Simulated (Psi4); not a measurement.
# MP3/def2-SVP (core potential) run of CdHSCl (SMILES [SH][Cd][Cl])

Aim: the vertical singlet–triplet gap of CdHSCl at MP3/def2-SVP (core potential), from 2 runs. 

Program for the calculation: Psi4 1.11.

**1. Starting point**

The species is CdHSCl (4 atoms), meant as a singlet with charge 0. As SMILES, `[SH][Cd][Cl]`. The coordinates come from a PBE0-D4/def2-TZVP relaxation.

Bond lengths: S1–Cd2 2.324 Å, Cd2–Cl3 2.278 Å, S1–H4 1.344 Å. Angles: S1–Cd2–Cl3 179.2°, Cd2–S1–H4 93.2°.

**2. The energy at MP3/def2-SVP (core potential)**

Contents of job.dat:

```
memory 1600 MB

molecule {
  S     -1.648800     0.212500    -0.478600
  Cd     0.420300    -0.458800     0.339300
  Cl     2.433900    -1.144100     1.154000
  H     -1.149900     1.330100    -1.035000
  symmetry c1
}

set reference rhf
set puream true
set e_convergence 1e-09
set d_convergence 1e-08
set scf_type pk
set num_frozen_docc 10
set mp_type conv

energy_value, wavefunction = energy('mp3/def2-SVP', return_wfn=True)
```

Run with:

```
$ psi4 job.dat job.out -n 1
```

job.out:

```text
[...]
    !!!  WARNING: ECP capability is in beta. Please check occupations closely.  !!!
[...]
  Running in c1 symmetry.
[...]
  Nuclear repulsion =  195.131405373945427
[...]
  Multiplicity = 1
[...]
  Nalpha       = 27
  Nbeta        = 27
[...]
    Number of basis functions: 72
[...]
   @RHF iter   1: -1024.16065841977479   -1.11064e+00   4.67741e-03 DIIS/ADIIS
[...]
   @RHF iter  12: -1024.25732957595619   -4.09273e-12   2.02061e-09 DIIS
[...]
    Orbital Energies [Eh]
    ---------------------
    Doubly Occupied:
       1A   -104.754050     2A    -91.911985     3A    -10.515841
       4A     -8.946578     5A     -7.990274     6A     -7.988216
       7A     -7.988181     8A     -6.634200     9A     -6.633309
      10A     -6.631261    11A     -4.884595    12A     -3.248632
      13A     -3.247628    14A     -3.246879    15A     -1.043294
      16A     -0.948005    17A     -0.807526    18A     -0.806332
      19A     -0.804496    20A     -0.804493    21A     -0.792305
      22A     -0.530946    23A     -0.475102    24A     -0.435156
      25A     -0.433564    26A     -0.413711    27A     -0.372362
[...]
  @RHF Final Energy: -1024.25732957595619
   => Energetics <=
    Nuclear Repulsion Energy =            195.1314053739454266
    One-Electron Energy =               -1872.1996233585293794
    Two-Electron Energy =                 652.8108884086277612
    Total Energy =                      -1024.2573295759561915
[...]
 Multipole Moments:
 ------------------------------------------------------------------------------------
     Multipole            Electronic (a.u.)      Nuclear  (a.u.)        Total (a.u.)
 ------------------------------------------------------------------------------------
 L = 1.  Multiply by 2.5417464519 to convert [e a0] to [Debye]
 Dipole X            :          2.1404689           -2.3425691           -0.2021003
 Dipole Y            :         -1.6424373            2.0541089            0.4116717
 Dipole Z            :          1.4059914           -1.6896396           -0.2836483
 Magnitude           :                                                    0.5392350
[...]
	SCS-MP2 Total Energy (a.u.)        : -1024.83807241663999
	SOS-MP2 Total Energy (a.u.)        : -1024.81402224000408
[...]
	SOS-PI-MP2 Total Energy (a.u.)     : -1024.85684475262315
[...]
	MP2 Total Energy (a.u.)            : -1024.88617276991249
[...]
	SCS-MP3 Total Energy (a.u.)        : -1024.83932094392685
[...]
	MP3 Total Energy (a.u.)            : -1024.89116687906017
[...]
```

Wall time 6 s (1 thread of AMD EPYC 7R43 (Zen 3), shared host); peak memory 0.32 GiB.

**3. The triplet, same level**

Contents of cdclhs.xyz:

```xyz
4
CdClHS
S     -1.648800     0.212500    -0.478600
Cd     0.420300    -0.458800     0.339300
Cl     2.433900    -1.144100     1.154000
H     -1.149900     1.330100    -1.035000
```

Contents of run.py:

```python
import numpy as np
from ase.calculators.psi4 import Psi4
from ase.io import read

atoms = read('cdclhs.xyz')
calc = Psi4(atoms=atoms, method='mp3', basis='def2-SVP', memory='1600MB', num_threads=1, charge=0, multiplicity=3, label='psi4-calc', reference='uhf')
calc.psi4.set_options({'puream': True, 'e_convergence': 1e-09, 'd_convergence': 1e-08, 'scf_type': 'pk', 'num_frozen_docc': 10, 'maxiter': 200, 'mp_type': 'conv'})
atoms.calc = calc

print(f'energy: {atoms.get_potential_energy():.6f} eV')
```

Run with:

```
$ python run.py
```

psi4-calc.dat:

```text
[...]
    !!!  WARNING: ECP capability is in beta. Please check occupations closely.  !!!
[...]
  Running in c1 symmetry.
[...]
  Nuclear repulsion =  195.131405373945427
[...]
  Multiplicity = 3
[...]
  Nalpha       = 28
  Nbeta        = 26
[...]
    Number of basis functions: 72
[...]
   @UHF iter   1: -1024.03502216259585   -9.85007e-01   3.85584e-03 DIIS/ADIIS
[...]
   @UHF iter  23: -1024.10366276373497   -6.82121e-12   7.12364e-09 DIIS
[...]
   @S^2 Observed:                2.014470031E+00
[...]
    Orbital Energies [Eh]
    ---------------------
    Alpha Occupied:
       1A   -104.703227     2A    -92.031894     3A    -10.466479
       4A     -9.071688     5A     -7.943232     6A     -7.938155
       7A     -7.938045     8A     -6.770765     9A     -6.754068
      10A     -6.752798    11A     -4.855203    12A     -3.219936
      13A     -3.216652    14A     -3.215813    15A     -1.095589
      16A     -1.006062    17A     -0.792849    18A     -0.779838
      19A     -0.777863    20A     -0.771332    21A     -0.771319
      22A     -0.627944    23A     -0.549493    24A     -0.527599
      25A     -0.448414    26A     -0.390559    27A     -0.390378
      28A     -0.179118
    Alpha Virtual:
[...]
  @UHF Final Energy: -1024.10366276373497
   => Energetics <=
    Nuclear Repulsion Energy =            195.1314053739454266
    One-Electron Energy =               -1871.6329480668316592
    Two-Electron Energy =                 652.3978799291513724
    Total Energy =                      -1024.1036627637349739
  UHF NO Occupations:
  HONO-2 :   26  A 1.9957115
  HONO-1 :   27  A 1.0000000
[...]
 Multipole Moments:
 ------------------------------------------------------------------------------------
     Multipole            Electronic (a.u.)      Nuclear  (a.u.)        Total (a.u.)
 ------------------------------------------------------------------------------------
 L = 1.  Multiply by 2.5417464519 to convert [e a0] to [Debye]
 Dipole X            :         -0.0644883           -2.3425691           -2.4070574
 Dipole Y            :         -1.2618571            2.0541089            0.7922518
 Dipole Z            :          0.7312367           -1.6896396           -0.9584030
 Magnitude           :                                                    2.7092664
[...]
	SCS-MP2 Total Energy (a.u.)        : -1024.67234848133330
	SOS-MP2 Total Energy (a.u.)        : -1024.64746705125935
[...]
	SOS-PI-MP2 Total Energy (a.u.)     : -1024.68929815029969
[...]
	MP2 Total Energy (a.u.)            : -1024.72211134148074
[...]
	SCS-MP3 Total Energy (a.u.)        : -1024.67367537360815
[...]
	MP3 Total Energy (a.u.)            : -1024.72741891058013
[...]
```

On the terminal:

```text
energy: -27884.253366 eV
```

Wall time 9.9 s (1 thread of AMD EPYC 7R43 (Zen 3), shared host); peak memory 0.34 GiB.

**4. Results**

At MP3/def2-SVP (core potential), 10 core orbitals frozen:

| quantity | value |
| --- | --- |
| singlet: total energy | -1024.89117 Eh |
| singlet: HOMO energy (Hartree–Fock orbitals) | -10.13 eV |
| singlet: LUMO energy (Hartree–Fock orbitals) | 1.30 eV |
| singlet: HOMO–LUMO gap (Hartree–Fock orbitals) | 11.43 eV |
| singlet: correlation energy (10 core orbitals frozen) | -633.8 mEh |
| triplet: total energy | -1024.72742 Eh |
| triplet: HOMO energy (Hartree–Fock orbitals) (highest over α and β) | -4.87 eV |
| triplet: LUMO energy (Hartree–Fock orbitals) (lowest over α and β) | -1.82 eV |
| triplet: correlation energy (10 core orbitals frozen) | -623.8 mEh |
| triplet: ⟨S²⟩ of the reference determinant | 2.014 |
| vertical energy of the triplet above the singlet | 4.456 eV |

In words: At this shape the triplet lies 4.46 eV (430 kJ/mol) above the singlet.
